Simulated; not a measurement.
**Cs2HfN6: a short molecular-dynamics run**

Aim: set Cs2HfN6 (a partly substituted structure, 9 atoms, not relaxed) in motion for 20 steps of 1 fs at constant energy, with velocities drawn for 100 K, and see how temperature, energy and positions respond.

All numbers below are computed with an electronic-structure code (DFT PBE, plane waves, PAW, scalar-relativistic, no spin polarisation).

## 1. The system as given

The cell holds 9 atoms (Cs2HfN6): a = 6.129 Å, b = 6.347 Å, c = 4.849 Å, α = 88.96°, β = 87.86°, γ = 60.64°.

Coordinates:

```
CELL_PARAMETERS angstrom
3.04031 5.32017 0.11519
-3.25892 5.44639 0.05796
0.04478 0.07822 4.84840
ATOMIC_POSITIONS crystal
Hf 0.99530 0.99932 0.99276
Cs 0.33581 0.32760 0.69095
Cs 0.66921 0.67068 0.30150
N 0.16382 0.67996 0.19885
N 0.15959 0.16164 0.19104
N 0.68467 0.16535 0.19829
N 0.84333 0.31961 0.80118
N 0.32212 0.83691 0.79389
N 0.84078 0.84295 0.80137
```

## 2. Molecular dynamics

The input, input.yaml:

```yaml
crystal:
  lattice:
    - [3.040314, 5.320174, 0.11519]
    - [-3.258918, 5.446385, 0.057962]
    - [0.044779, 0.078223, 4.848398]
  atoms:
    - { symbol: Hf, position: [0.995297, 0.999321, 0.992758] }
    - { symbol: Cs, position: [0.335806, 0.327603, 0.69095] }
    - { symbol: Cs, position: [0.669207, 0.670677, 0.301497] }
    - { symbol: "N", position: [0.163817, 0.67996, 0.19885] }
    - { symbol: "N", position: [0.159589, 0.161644, 0.191038] }
    - { symbol: "N", position: [0.684666, 0.165347, 0.198295] }
    - { symbol: "N", position: [0.843333, 0.319606, 0.801181] }
    - { symbol: "N", position: [0.322124, 0.836913, 0.793888] }
    - { symbol: "N", position: [0.840777, 0.842947, 0.801374] }
kpoints:
  mp_grid: { grid: [3, 3, 3] }
magnetization:
  spin_polarized: false
scf:
  occupations: { method: cold, width: 0.15 }
hamiltonian:
  pseudopotentials: { kind: paw }
  xc: pbe
basis:
  ecutwfc: 420
md:
  timestep: 1.0
  n_steps: 20
  ensemble: nve
  temperature: 100.0
  initial_velocities: maxwell_boltzmann
  seed: 136905
```

Command:

```console
dft run input.yaml --threads 2 --pin off --max-ram 2560MiB --backend cpu --events-out ev --progress --plain --runs-dir out
```

Standard output, cut to the lines that bear on the results:

```text
Warning: md: disabling space-group detection — thermal motion breaks the input geometry's symmetry, so no spatial operation reduces the k-mesh or symmetrises the density; time reversal is kept, so that k and −k are solved as one point where they differ and the mesh holds both, and exact [...]
Warning: RAYON_NUM_THREADS=2 ignored (pool sized by the plan → 2); use --threads N
[...]
Pseudopotentials: kind: paw
Pseudopotential: Hf, paw, valence charge 26, recommended cutoff 420 eV (normal), Hf.paw
Pseudopotential: Cs, paw, valence charge 9, recommended cutoff 420 eV (normal), Cs.paw
Pseudopotential: N, paw, valence charge 5, recommended cutoff 420 eV (normal), N.paw
Functional definition: PBE
[...]
Crystal: 9 atoms, lattice volume = 164.287 Å³
Basis set: ecut = 420 eV, 3227 PW (Γ), exchange–correlation on 90×90×72 points (8 copies of the dense FFT grid, shifted against one another)
Bands: 46, of which v1, the nominal top of the filled ones, is band 37 counted from 1 (36 counted from 0)
Symmetry: 1 space group operations
k-points: 14 of 27 (time reversal used)
[...]
SCF iter   1: F=—  HF=-29349.222693 eV  |F-HF|=—  |Δ(HF+E_count)|=         —  Δρ=2.47e-2  dr2=5.00e-1  ethr=1.77e-3  ⟨swp⟩=7.4  Hψ=2511  notcnv=0
[...]
md step     0: t =     0.00 fs  T =   100.0 K  F+E_penalty+E_count = -29349.14754548 eV  E_kin = 0.103408 eV  conserved = -29349.04413748 eV  (11 SCF iters)
[...]
md step     5: t =     5.00 fs  T =   140.5 K  F+E_penalty+E_count = -29349.18959859 eV  E_kin = 0.145337 eV  conserved = -29349.04426161 eV  (3 SCF iters)
[...]
md step     6: t =     6.00 fs  T =   171.1 K  F+E_penalty+E_count = -29349.22132180 eV  E_kin = 0.176966 eV  conserved = -29349.04435545 eV  (3 SCF iters)
[...]
SCF iter   2: F=—  HF=-29349.258081 eV  |F-HF|=—  |Δ(HF+E_count)|=   5.16e-8  S|Δr|=    0.00e0  Δρ=5.35e-6  dr2=3.93e-8  ethr=6.99e-10  ⟨swp⟩=1.2  Hψ=759  notcnv=0  defer=1
```

## 3. More of the same log

Output, continued, cut to the lines that bear on the results:

```text
SCF iter   3: F=-29349.258081 eV  HF=-29349.258081 eV  |F-HF|=1.17e-9  |Δ(HF+E_count)|=   3.30e-9  S|Δr|=    0.00e0  Δρ=1.29e-6  dr2=5.51e-9  ethr=1.22e-11  ⟨swp⟩=4.0  Hψ=2185  notcnv=0
[...]
md step     7: t =     7.00 fs  T =   206.6 K  F+E_penalty+E_count = -29349.25808136 eV  E_kin = 0.213622 eV  conserved = -29349.04445920 eV  (3 SCF iters)
[...]
md step    10: t =    10.00 fs  T =   326.0 K  F+E_penalty+E_count = -29349.38183397 eV  E_kin = 0.337078 eV  conserved = -29349.04475598 eV  (8 SCF iters)
[...]
md step    13: t =    13.00 fs  T =   434.3 K  F+E_penalty+E_count = -29349.49402018 eV  E_kin = 0.449105 eV  conserved = -29349.04491537 eV  (3 SCF iters)
[...]
md step    16: t =    16.00 fs  T =   508.3 K  F+E_penalty+E_count = -29349.57051039 eV  E_kin = 0.525618 eV  conserved = -29349.04489247 eV  (4 SCF iters)
[...]
Entropy (-TS):   -0.013610 eV (-1.512 meV/atom)
Fermi energy:    6.228050 eV
Step filling:    the computed levels leave a gap of 0.0221 eV = 0.1 smearing widths at the electron count; against every level under it full and every level over it empty, smearing changes F+E_penalty+E_count by -2.419 meV and its σ→0 estimate by +2.118 meV
[...]
--- Forces (eV/Å), atoms counted from 1 ---
  atom   1  Hf     0.10253004    -0.90330325     0.06267465
  atom   2  Cs    -0.04489999     0.12180270    -0.29839656
  atom   3  Cs     0.17575010    -0.12170631     0.23973047
  atom   4  N     -0.13714577     0.22694637    -0.78676561
  atom   5  N     -0.08846201    -0.10393400    -0.75008901
  atom   6  N      0.15041466     0.50362493    -0.86662965
  atom   7  N     -0.02875786    -0.00541494     0.92881006
  atom   8  N     -0.26947936    -0.03792146     0.98690874
[...]
--- MD trajectory: 20 steps, t = 0.0 → 20.0 fs ---
  final state: T = 557.3 K   F+E_penalty+E_count = -29349.62096983 eV   E_kin = 0.576294 eV
  conserved energy: peak-to-peak 8.212e-4 eV (9.125e-5 eV/atom) over 20.0 fs
```

It took 2 min on 2 threads of Arm Neoverse N1, shared host; peak memory 0.51 GiB.

## 4. What the atoms did

One step in 2; energies are changes from step 0; msd is the mean square displacement from the start, the centre of mass held:

```csv
time (fs),T (K),potential energy change (meV/atom),total energy change (meV/atom),msd N (Å²),msd Cs (Å²),msd Hf (Å²)
0.0,100,0.0,0.00,0.000,0.000,0.000
2.0,91,1.0,0.00,0.000,0.000,0.000
4.0,116,-1.9,-0.01,0.000,0.000,0.000
6.0,171,-8.2,-0.02,0.001,0.000,0.000
8.0,245,-16.7,-0.05,0.001,0.000,0.000
10.0,326,-26.0,-0.07,0.003,0.000,0.000
12.0,401,-34.7,-0.08,0.005,0.000,0.000
14.0,463,-41.8,-0.09,0.008,0.000,0.000
16.0,508,-47.0,-0.08,0.011,0.000,0.000
18.0,538,-50.4,-0.07,0.016,0.001,0.000
20.0,557,-52.6,-0.06,0.022,0.001,0.000
```

time (fs), T (K) and a bar:
```
      0.0        100 #
      1.0         91 
      2.0         91 
      3.0         99 #
      4.0        116 ##
      5.0        141 ###
      6.0        171 #####
      7.0        207 #######
      8.0        245 ##########
      9.0        286 #############
     10.0        326 ###############
     11.0        365 ##################
     12.0        401 ####################
     13.0        434 ######################
     14.0        463 ########################
     15.0        488 ##########################
     16.0        508 ###########################
     17.0        525 ############################
     18.0        538 #############################
     19.0        549 #############################
     20.0        557 ##############################
```

## 5. Positions and forces

Positions (Å) and forces (eV/Å):

```xyz
9
Lattice="3.040 5.320 0.115 -3.259 5.446 0.058 0.045 0.078 4.848" Properties=species:S:1:pos:R:3:forces:R:3 pbc="T T T" time_fs=2.0 T=91 dE=0.0094
Hf   -0.186   10.815    4.985    1.474    1.570    0.569
Cs   -0.018    3.626    3.407   -0.097    0.159   -0.236
Cs   -0.138    7.235    1.579    0.061   -0.209    0.232
N    -1.708    4.590    1.034    0.427   -0.119   -0.392
N    -0.022    1.751    0.950   -0.245    0.307   -0.318
N     1.555    4.556    1.047   -2.178   -0.819    0.751
N     1.561    6.293    4.000   -0.854    0.458    0.229
N    -1.710    6.338    3.936    1.232    0.427   -0.061
N    -0.149    9.129    4.029    0.180   -1.775   -0.775
9
Lattice="3.040 5.320 0.115 -3.259 5.446 0.058 0.045 0.078 4.848" Properties=species:S:1:pos:R:3:forces:R:3 pbc="T T T" time_fs=5.0 T=141 dE=-0.0421
Hf   -0.186   10.815    4.984    1.542    1.436    0.598
Cs   -0.021    3.628    3.406   -0.079    0.156   -0.238
Cs   -0.139    7.232    1.581    0.080   -0.199    0.225
N    -1.705    4.588    1.048    0.295   -0.059   -0.457
N    -0.008    1.761    0.941   -0.217    0.246   -0.389
N     1.550    4.549    1.046   -2.055   -0.764    0.655
N     1.560    6.300    4.001   -0.812    0.428    0.268
N    -1.699    6.346    3.937    1.075    0.400    0.043
N    -0.139    9.124    4.023    0.171   -1.643   -0.704
9
Lattice="3.040 5.320 0.115 -3.259 5.446 0.058 0.045 0.078 4.848" Properties=species:S:1:pos:R:3:forces:R:3 pbc="T T T" time_fs=8.0 T=245 dE=-0.1507
Hf   -0.185   10.815    4.983    1.383    1.050    0.574
Cs   -0.024    3.630    3.405   -0.066    0.149   -0.242
Cs   -0.141    7.229    1.583    0.101   -0.189    0.219
N    -1.699    4.585    1.060    0.172    0.007   -0.535
N     0.005    1.774    0.931   -0.187    0.182   -0.466
N     1.531    4.536    1.049   -1.711   -0.583    0.401
N     1.555    6.310    4.004   -0.709    0.364    0.363
N    -1.682    6.356    3.938    0.858    0.342    0.200
N    -0.128    9.108    4.012    0.160   -1.322   -0.514
9
Lattice="3.040 5.320 0.115 -3.259 5.446 0.058 0.045 0.078 4.848" Properties=species:S:1:pos:R:3:forces:R:3 pbc="T T T" time_fs=10.0 T=326 dE=-0.2343
Hf   -0.183   10.816    4.983    1.190    0.708    0.530
Cs   -0.026    3.631    3.405   -0.060    0.143   -0.246
Cs   -0.141    7.227    1.585    0.115   -0.181    0.217
N    -1.695    4.584    1.066    0.097    0.052   -0.588
N     0.014    1.782    0.922   -0.166    0.137   -0.519
N     1.513    4.526    1.052   -1.401   -0.412    0.178
N     1.549    6.317    4.007   -0.613    0.306    0.448
N    -1.667    6.364    3.939    0.685    0.289    0.325
N    -0.120    9.093    4.003    0.153   -1.042   -0.345
9
Lattice="3.040 5.320 0.115 -3.259 5.446 0.058 0.045 0.078 4.848" Properties=species:S:1:pos:R:3:forces:R:3 pbc="T T T" time_fs=12.0 T=401 dE=-0.3124
Hf   -0.182   10.817    4.983    0.962    0.340    0.464
Cs   -0.028    3.632    3.404   -0.056    0.137   -0.251
Cs   -0.142    7.225    1.586    0.129   -0.172    0.215
N    -1.691    4.583    1.071    0.029    0.096   -0.639
N     0.021    1.792    0.912   -0.146    0.089   -0.571
N     1.491    4.515    1.056   -1.060   -0.221   -0.061
N     1.541    6.326    4.011   -0.502    0.243    0.544
N    -1.651    6.373    3.942    0.496    0.227    0.461
N    -0.112    9.076    3.993    0.147   -0.738   -0.162
9
Lattice="3.040 5.320 0.115 -3.259 5.446 0.058 0.045 0.078 4.848" Properties=species:S:1:pos:R:3:forces:R:3 pbc="T T T" time_fs=15.0 T=488 dE=-0.4019
Hf   -0.179   10.818    4.983    0.607   -0.192    0.333
Cs   -0.031    3.634    3.403   -0.052    0.128   -0.263
Cs   -0.143    7.222    1.588    0.150   -0.156    0.218
N    -1.684    4.581    1.074   -0.054    0.155   -0.706
N     0.032    1.806    0.893   -0.120    0.013   -0.647
N     1.453    4.497    1.062   -0.550    0.074   -0.408
N     1.527    6.340    4.020   -0.320    0.144    0.695
N    -1.624    6.388    3.948    0.198    0.124    0.670
N    -0.098    9.045    3.978    0.141   -0.290    0.108
9
Lattice="3.040 5.320 0.115 -3.259 5.446 0.058 0.045 0.078 4.848" Properties=species:S:1:pos:R:3:forces:R:3 pbc="T T T" time_fs=18.0 T=538 dE=-0.4536
Hf   -0.177   10.820    4.983    0.287   -0.649    0.175
Cs   -0.034    3.636    3.401   -0.048    0.123   -0.281
Cs   -0.143    7.219    1.591    0.167   -0.137    0.227
N    -1.678    4.580    1.073   -0.114    0.203   -0.760
N     0.042    1.820    0.871   -0.100   -0.060   -0.713
N     1.411    4.479    1.065   -0.100    0.346   -0.704
N     1.510    6.355    4.034   -0.139    0.051    0.840
N    -1.596    6.403    3.958   -0.092    0.023    0.868
N    -0.084    9.013    3.963    0.140    0.103    0.347
9
Lattice="3.040 5.320 0.115 -3.259 5.446 0.058 0.045 0.078 4.848" Properties=species:S:1:pos:R:3:forces:R:3 pbc="T T T" time_fs=20.0 T=557 dE=-0.4734
Hf   -0.175   10.820    4.983    0.103   -0.903    0.063
Cs   -0.036    3.638    3.400   -0.045    0.122   -0.298
Cs   -0.144    7.217    1.593    0.176   -0.122    0.240
N    -1.674    4.581    1.070   -0.137    0.227   -0.787
N     0.049    1.830    0.854   -0.088   -0.104   -0.750
N     1.383    4.468    1.064    0.150    0.504   -0.867
N     1.499    6.365    4.046   -0.029   -0.005    0.929
N    -1.577    6.413    3.968   -0.269   -0.038    0.987
N    -0.074    8.992    3.954    0.140    0.320    0.484
```

## 6. What came out

| quantity | value |
| --- | --- |
| length | 20 steps of 1 fs |
| temperature, first and last step | 100 and 557 K |
| temperature, second half | mean 469 K, from 326 to 557 K |
| potential energy, second half | -42 meV/atom from the start |
| largest change of the total energy | 0.09 meV/atom |
| mean square displacement, second half | N 0.011, Cs 0.000, Hf 0.000 Å² |

The temperature starts at 100 K and averages 469 K in the second half, where it still rises, from 326 to 557 K; the start was no minimum (force components up to 2.1 eV/Å), and the potential energy that it sheds (42 meV/atom) turns into motion. The total energy strays from its start by at most 0.09 meV/atom, 0.2 % of the mean kinetic energy, so a step of 1 fs is short enough over this time. No atom gets farther than 0.19 Å from its start, with the drift of the whole removed, against a typical distance of 2.0 Å between sites at the start. 20 fs on 9 atoms is far too short and small for converged averages.
